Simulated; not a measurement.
A first try at energies of removing a hydrogen of C2H4BNS, SMILES C=C1SB1N, using the program through its Python package.

Notebook, run cell by cell (the value of a cell's last expression is shown):

```python
import dft as az
```

```python
BASIS = "6-31G*"
FUNCTIONAL = "r2scan0"
```

```python
def energy(molecule, charge=0, unpaired=0):
    calc = molecule.calculation().basis(gaussian=BASIS).functional(FUNCTIONAL)
    if charge:
        calc = calc.charge(charge)
    if unpaired:
        calc = calc.spin("collinear", total=unpaired)
    report = calc.run(threads=1, pin="off").report()
    if report["published_state_doubts"]:
        print("  doubts:", report["published_state_doubts"])
    return report["free_energy_ev"]
```

```python
GEOMETRY = """
C     0.79020    0.83490   -1.52280
C     0.77950    0.04460   -0.50060
S     1.53080   -1.28270    0.31070
B     0.15390   -0.51000    0.92520
N    -1.20000   -0.64350    1.71810
H     1.50940    0.84930   -2.30010
H    -0.03340    1.60750   -1.61090
H    -1.79130   -1.26820    1.20420
H    -1.65060    0.32170    1.75910
"""
```

```python
def without(molecule, index):
    rest = az.Crystal.molecule()
    for i, site in enumerate(molecule.cartesian_sites):
        if i != index:
            rest = rest.atom(site.symbol, site.position_ang)
    return rest
```

```python
c2h4bns = az.Crystal.molecule()
for line in GEOMETRY.strip().splitlines():
    symbol, *xyz = line.split()
    c2h4bns = c2h4bns.atom(symbol, [float(v) for v in xyz])
```

```python
whole = energy(c2h4bns, 0)
hydrogen = energy(az.Crystal.molecule().atom("H", (0, 0, 0)), 0, 1)
print(f"E(molecule) = {whole:.5f} eV, E(H) = {hydrogen:.5f} eV")
for index in [6, 8]:
    radical = energy(without(c2h4bns, index), 0, 1)
    print(f"H{index}: homolysis {96.485332 * (radical + hydrogen - whole):.1f} kJ/mol")
```

    Traceback (most recent call last):
      File "<cell 7>", line 1, in <module>
        whole = energy(c2h4bns, 0)
      File "<cell 3>", line 7, in energy
        report = calc.run(threads=1, pin="off").report()
    TypeError: 'dict' object is not callable

Why does it end like this?

The fault: report is a dict, not a method. The change:

```diff
--- before
+++ after
@@
         calc = calc.spin("collinear", total=unpaired)
-    report = calc.run(threads=1, pin="off").report()
+    report = calc.run(threads=1, pin="off").report
     if report["published_state_doubts"]:
```

The cells in order, each with its output:

(earlier cells as before)

**Cell 3**
```python
def energy(molecule, charge=0, unpaired=0):
    calc = molecule.calculation().basis(gaussian=BASIS).functional(FUNCTIONAL)
    if charge:
        calc = calc.charge(charge)
    if unpaired:
        calc = calc.spin("collinear", total=unpaired)
    report = calc.run(threads=1, pin="off").report
    if report["published_state_doubts"]:
        print("  doubts:", report["published_state_doubts"])
    return report["free_energy_ev"]
```

**Cell 4**
```python
GEOMETRY = """
C     0.79020    0.83490   -1.52280
C     0.77950    0.04460   -0.50060
S     1.53080   -1.28270    0.31070
B     0.15390   -0.51000    0.92520
N    -1.20000   -0.64350    1.71810
H     1.50940    0.84930   -2.30010
H    -0.03340    1.60750   -1.61090
H    -1.79130   -1.26820    1.20420
H    -1.65060    0.32170    1.75910
"""
```

**Cell 5**
```python
def without(molecule, index):
    rest = az.Crystal.molecule()
    for i, site in enumerate(molecule.cartesian_sites):
        if i != index:
            rest = rest.atom(site.symbol, site.position_ang)
    return rest
```

**Cell 6**
```python
c2h4bns = az.Crystal.molecule()
for line in GEOMETRY.strip().splitlines():
    symbol, *xyz = line.split()
    c2h4bns = c2h4bns.atom(symbol, [float(v) for v in xyz])
```

**Cell 7**
```python
whole = energy(c2h4bns, 0)
hydrogen = energy(az.Crystal.molecule().atom("H", (0, 0, 0)), 0, 1)
print(f"E(molecule) = {whole:.5f} eV, E(H) = {hydrogen:.5f} eV")
for index in [6, 8]:
    radical = energy(without(c2h4bns, index), 0, 1)
    print(f"H{index}: homolysis {96.485332 * (radical + hydrogen - whole):.1f} kJ/mol")
```
Output:
```text
E(molecule) = -15134.81048 eV, E(H) = -13.55743 eV
H6: homolysis 453.8 kJ/mol
H8: homolysis 416.4 kJ/mol
```

What to keep in mind:
- Total energies depend on the basis set; only differences at equal settings carry meaning.
- The geometry is a force-field or estimated start, not a minimum of this method, and the basis set is short of its limit. All parts are taken at fixed geometry, without zero-point energy.
- Timing: 25 s on 1 thread of Arm Neoverse V2, with other jobs on the host, peak memory 0.31 GiB.
